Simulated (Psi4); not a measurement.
# CH5Sb (SMILES [CH3][SbH2]) at 6 levels

Aim: a comparison of 6 runs (HF/STO-3G, HF/3-21G, HF/def2-TZVP, PBE0/def2-SVPD, B3LYP/def2-TZVP, PBE/def2-TZVP) of CH5Sb. 

The calculation is run with Psi4 1.11.

2 further runs of the same task are left out: 2 set aside as unsound or not needed.

## (1) The system as given

CH5Sb: 7 atoms, total charge 0, spin state singlet. As SMILES, `[CH3][SbH2]`. The coordinates come from a PBE0-D4/def2-TZVP relaxation.

Bond lengths: C1–Sb2 2.162 Å, C1–H3 1.090 Å, C1–H4 1.090 Å, C1–H5 1.088 Å, Sb2–H6 1.711 Å, Sb2–H7 1.711 Å. Angles: C1–Sb2–H6 94.2°, C1–Sb2–H7 94.2°, Sb2–C1–H3 108.7°, Sb2–C1–H4 108.7°, Sb2–C1–H5 111.0°, H6–Sb2–H7 91.2°, H3–C1–H4 108.9°, H3–C1–H5 109.8°, H4–C1–H5 109.7°.

## (2) Energy and gradient at HF/STO-3G (run 1)

File ch5sb.json:

```json
{
 "schema_name": "qcschema_input",
 "schema_version": 1,
 "molecule": {
  "schema_name": "qcschema_molecule",
  "schema_version": 2,
  "symbols": ["C", "Sb", "H", "H", "H", "H", "H"],
  "geometry": [-1.1536778, -0.9046119, -0.76496114, 1.26290397, 0.33977276, 2.28448991, -0.83015669, -2.91301282, -1.08621458, -3.11653632, -0.62701113, -0.20654707, -0.76685086, 0.14588686, -2.48895828, 0.77781127, 3.48295422, 1.70113146, 3.94215767, 0.34733166, 0.47451023],
  "molecular_charge": 0,
  "molecular_multiplicity": 1,
  "fix_symmetry": "c1"
 },
 "driver": "gradient",
 "model": {
  "method": "scf",
  "basis": "STO-3G"
 },
 "keywords": {
  "puream": true,
  "e_convergence": 1e-09,
  "d_convergence": 1e-08,
  "scf_type": "pk",
  "scf_properties": ["QUADRUPOLE", "WIBERG_LOWDIN_INDICES", "DIPOLE"]
 }
}
```

On the command line:

```
psi4 --qcschema ch5sb.json -n 1 --memory 1600MB
```

stdout:

```text
[...]
  Running in c1 symmetry.
[...]
  Nuclear repulsion =  149.213130947471484
[...]
  Multiplicity = 1
[...]
  Nalpha       = 31
  Nbeta        = 31
[...]
    Number of basis functions: 37
[...]
   @RHF iter   1: -6291.49053848864787   -3.65623e+00   1.10362e-02 ADIIS/DIIS
[...]
   @RHF iter   8: -6291.66806884606558   -1.63709e-11   7.16504e-09 DIIS
[...]
  @RHF Final Energy: -6291.66806884606558
   => Energetics <=
    Nuclear Repulsion Energy =            149.2131309474714840
    One-Electron Energy =               -8984.8960461573406064
    Two-Electron Energy =                2544.0148463638033718
    Total Energy =                      -6291.6680688460655801
[...]
 Multipole Moments:
 ------------------------------------------------------------------------------------
     Multipole            Electronic (a.u.)      Nuclear  (a.u.)        Total (a.u.)
 ------------------------------------------------------------------------------------
 L = 1.  Multiply by 2.5417464519 to convert [e a0] to [Debye]
 Dipole X            :          4.8936401           -4.9162383           -0.0225982
 Dipole Y            :          1.5230345           -1.4454088            0.0776257
 Dipole Z            :          8.7192780           -8.9762746           -0.2569965
 Magnitude           :                                                    0.2694135
 L = 2.  Multiply by 1.3450342976 to convert [e a0^2] to [Debye ang]
 Quadrupole XX       :        -88.5408604           63.5398989          -25.0009615
 Quadrupole XY       :        -25.2393062           25.1593503           -0.0799559
[...]
  -Total Gradient:
     Atom            X                  Y                   Z
    ------   -----------------  -----------------  -----------------
       1       -0.006863084649    -0.000942665537    -0.015385750198
       2       -0.013291023094    -0.025723899509     0.031365962775
       3        0.004489353341    -0.007561286686     0.003098072903
       4       -0.005635440793     0.002559763488     0.006970677846
       5        0.003482769356     0.004751127462    -0.003288305144
       6       -0.002175800562     0.024442670539    -0.007088319151
       7        0.019993226409     0.002474290299    -0.015672339026
[...]
```

The result, in JSON:

```text
{
 "driver": "gradient",
 "model": {
  "method": "scf",
  "basis": "STO-3G"
 },
 "success": true,
 "return_result": [-0.006863084648588161, -0.0009426655374302345, -0.015385750198184056, -0.01329102309431747, -0.02572389950882975, 0.03136596277511522, 0.0044893533410384, -0.007561286685598689, 0.0030980729025913076, -0.005635440792994828, 0.0025597634877288084, 0.006970677845955758, 0.003482769356000788, 0.004751127462293392, -0.003288305143688386, -0.0021758005617202106, 0.02444267053898036, -0.007088319151277424, 0.01999322640934953, 0.002474290299407972, -0.015672339026279958],
 "properties": {
  "calcinfo_nbasis": 37,
  "calcinfo_nmo": 37,
  "calcinfo_nalpha": 31,
  "calcinfo_nbeta": 31,
  "calcinfo_natom": 7,
  "nuclear_repulsion_energy": 149.21313094747148,
  "return_energy": -6291.668068846066,
  "return_gradient": [-0.006863084648588161, -0.0009426655374302345, -0.015385750198184056, -0.01329102309431747, -0.02572389950882975, 0.03136596277511522, 0.0044893533410384, -0.007561286685598689, 0.0030980729025913076, -0.005635440792994828, 0.0025597634877288084, 0.006970677845955758, 0.003482769356000788, 0.004751127462293392, -0.003288305143688386, -0.0021758005617202106, 0.02444267053898036, -0.007088319151277424, 0.01999322640934953, 0.002474290299407972, -0.015672339026279958],
  "scf_one_electron_energy": -8984.89604615734,
  "scf_two_electron_energy": 2544.0148463638034,
  "scf_dipole_moment": [-0.022598211294878823, 0.07762566276190208, -0.25699653544953627],
  "scf_total_energy": -6291.668068846066,
  "scf_total_gradient": [-0.006863084648588161, -0.0009426655374302345, -0.015385750198184056, -0.01329102309431747, -0.02572389950882975, 0.03136596277511522, 0.0044893533410384, -0.007561286685598689, 0.0030980729025913076, -0.005635440792994828, 0.0025597634877288084, 0.006970677845955758, 0.003482769356000788, 0.004751127462293392, -0.003288305143688386, -0.0021758005617202106, 0.02444267053898036, -0.007088319151277424, 0.01999322640934953, 0.002474290299407972, -0.015672339026279958],
  "scf_iterations": 8
 }
}
```

It took 2.6 s on 1 thread of Intel Xeon 6975P-C (Granite Rapids), shared host; peak memory 0.19 GiB.

## (3) Energy and forces at HF/3-21G (run 2)

File ch5sb.dat:

```
memory 1600 mb

molecule system {
  0 1
  C     -0.610500    -0.478700    -0.404800
  Sb     0.668300     0.179800     1.208900
  H     -0.439300    -1.541500    -0.574800
  H     -1.649200    -0.331800    -0.109300
  H     -0.405800     0.077200    -1.317100
  H      0.411600     1.843100     0.900200
  H      2.086100     0.183800     0.251100
  symmetry c1
  no_reorient
  no_com
}

set globals {
  puream true
  e_convergence 1e-09
  d_convergence 1e-08
  scf_type pk
}

result = gradient('hf/3-21G')
```

On the command line:

```
psi4 -i ch5sb.dat -o ch5sb.out -n 1
```

ch5sb.out:

```text
[...]
  Running in c1 symmetry.
[...]
  Nuclear repulsion =  149.213130948585274
[...]
  Multiplicity = 1
[...]
  Nalpha       = 31
  Nbeta        = 31
[...]
    Number of basis functions: 50
[...]
   @RHF iter   1: -6325.96379588297987   -2.97771e+00   1.07933e-02 ADIIS/DIIS
[...]
   @RHF iter  10: -6326.19433311668490    3.63798e-12   2.06788e-09 DIIS
[...]
  @RHF Final Energy: -6326.19433311668490
   => Energetics <=
    Nuclear Repulsion Energy =            149.2131309485852739
    One-Electron Energy =               -9015.9946541044191690
    Two-Electron Energy =                2540.5871900391493909
    Total Energy =                      -6326.1943331166849021
[...]
 Multipole Moments:
 ------------------------------------------------------------------------------------
     Multipole            Electronic (a.u.)      Nuclear  (a.u.)        Total (a.u.)
 ------------------------------------------------------------------------------------
 L = 1.  Multiply by 2.5417464519 to convert [e a0] to [Debye]
 Dipole X            :        -57.6707049           57.4924607           -0.1782441
 Dipole Y            :        -12.4476296           12.3368880           -0.1107416
 Dipole Z            :       -110.4902375          110.3131405           -0.1770970
 Magnitude           :                                                    0.2745870
[...]
  -Total Gradient:
     Atom            X                  Y                   Z
    ------   -----------------  -----------------  -----------------
       1        0.005916193277     0.004356569927     0.004103844682
       2       -0.001983250327     0.000115268239    -0.005479471620
       3        0.002550311631    -0.004878918987     0.001207194100
       4       -0.003938504650     0.001615013421     0.003692478926
       5        0.001920390506     0.003369848106    -0.003782118528
       6        0.001907932960    -0.006390104285    -0.001477557802
       7       -0.006373073394     0.001812323490     0.001735628773
[...]
```

Wall time 2.8 s (1 thread of Intel Xeon 6975P-C (Granite Rapids), shared host); peak memory 0.19 GiB.

Runs 3 to 5 aren't shown in full; the table further down has their settings and results.

## (4) Energy and forces at PBE/def2-TZVP (core potential) (run 6)

File input.inp:

```
memory 1600 mb

molecule {
  0 1
  C     -0.610500    -0.478700    -0.404800
  Sb     0.668300     0.179800     1.208900
  H     -0.439300    -1.541500    -0.574800
  H     -1.649200    -0.331800    -0.109300
  H     -0.405800     0.077200    -1.317100
  H      0.411600     1.843100     0.900200
  H      2.086100     0.183800     0.251100
  units angstrom
  symmetry c1
  no_reorient
  no_com
}

set reference rks
set puream true
set e_convergence 1e-09
set d_convergence 1e-08
set scf_type pk
set dft_radial_points 99
set dft_spherical_points 590

energy_value = gradient('pbe/def2-TZVP')
```

On the command line:

```
psi4 input.inp input.out -n 1
```

input.out:

```text
[...]
  Running in c1 symmetry.
[...]
  Nuclear repulsion =   74.458624455625881
[...]
  Multiplicity = 1
[...]
  Nalpha       = 17
  Nbeta        = 17
[...]
    Number of basis functions: 111
[...]
   @RKS iter   1:  -280.62847819116649   -1.08162e+00   1.05912e-02 DIIS/ADIIS
[...]
   @RKS iter  13:  -281.29152647522818   -5.68434e-13   3.04003e-09 DIIS
[...]
    Orbital Energies [Eh]
    ---------------------
    Doubly Occupied:
       1A     -9.883163     2A     -5.485566     3A     -3.754674
       4A     -3.754403     5A     -3.749511     6A     -1.196121
       7A     -1.195661     8A     -1.191703     9A     -1.191509
      10A     -1.189119    11A     -0.634891    12A     -0.499372
      13A     -0.368591    14A     -0.367133    15A     -0.291816
      16A     -0.281688    17A     -0.221662
[...]
  @RKS Final Energy:  -281.29152647522818
   => Energetics <=
    Nuclear Repulsion Energy =             74.4586244556258805
    One-Electron Energy =                -622.3491126828339475
    Two-Electron Energy =                 293.1602617689630392
    DFT Exchange-Correlation Energy =     -26.5613000169832034
    Empirical Dispersion Energy =           0.0000000000000000
    VV10 Nonlocal Energy =                  0.0000000000000000
    Total Energy =                       -281.2915264752281814
[...]
 Multipole Moments:
 ------------------------------------------------------------------------------------
     Multipole            Electronic (a.u.)      Nuclear  (a.u.)        Total (a.u.)
 ------------------------------------------------------------------------------------
 L = 1.  Multiply by 2.5417464519 to convert [e a0] to [Debye]
 Dipole X            :        -22.3418872           22.1311496           -0.2107376
 Dipole Y            :         -2.9829116            2.8232508           -0.1596608
 Dipole Z            :        -46.4829513           46.3474230           -0.1355283
 Magnitude           :                                                    0.2971024
[...]
  -Total Gradient:
     Atom            X                  Y                   Z
    ------   -----------------  -----------------  -----------------
       1        0.000698743170     0.000064326770     0.001618744608
       2       -0.000522098413     0.002970291227    -0.009005230098
       3       -0.000733743910     0.004396021822     0.000685758452
       4        0.004281577996    -0.000612699950    -0.001247997628
       5       -0.000679096792    -0.002198490483     0.003929320907
       6        0.000449207622    -0.004263582159     0.001248164493
       7       -0.003494944463    -0.000359114602     0.002778687258
[...]
```

Run time: 35 s. Hardware: 1 thread of Intel Xeon 6975P-C (Granite Rapids), shared host; peak memory 0.65 GiB.

## (5) All runs side by side

| run | level | task | integrals | energy (Eh) | dipole moment (D) | HOMO energy (eV) | LUMO energy (eV) | wall time |
| --- | --- | --- | --- | --- | --- | --- | --- | --- |
| 1 | HF/STO-3G | gradient | pk | -6291.668069 | 0.68 | -6.56 | 9.20 | 2.6 s |
| 2 | HF/3-21G | gradient | pk | -6326.194333 | 0.70 | -9.05 | 3.25 | 2.8 s |
| 3 | HF/def2-TZVP (density fitting, core potential) | properties | disk_df | -280.032331 | 0.77 | -9.28 | 2.33 | 3 s |
| 4 | PBE0/def2-SVPD (core potential) | gradient | pk | -281.260808 | 0.73 | -6.99 | -0.24 | 22 s |
| 5 | B3LYP/def2-TZVP (core potential) | gradient | pk | -281.452545 | 0.73 | -6.88 | -0.46 | 32 s |
| 6 | PBE/def2-TZVP (core potential) | gradient | pk | -281.291526 | 0.76 | -6.03 | -0.94 | 35 s |

## (6) Results

| quantity | value |
| --- | --- |
| run 6: total energy | -281.29153 Eh |
| run 6: dipole moment | 0.76 D |
| run 6: HOMO energy | -6.03 eV |
| run 6: LUMO energy | -0.94 eV |
| run 6: HOMO–LUMO gap | 5.09 eV |
| run 6: largest force on an atom | 0.488 eV/Å |

The dipole moment (its size) runs from 0.68 D (HF/STO-3G) to 0.77 D (HF/def2-TZVP). The two ends differ in basis and core potential. The HOMO–LUMO gap runs from 5.09 eV (PBE/def2-TZVP) to 15.76 eV (HF/STO-3G). The two ends differ in method and basis and core potential. Totals of different functionals can't be ranked against each other. Some runs of one species differ in core potentials or relativity; totals across that change don't compare. In run 1 the basis is minimal, so the values are rough. In runs 1, 2 relativity is left out where basis or elements ask for it. All runs together took 98 s, the longest 35 s.
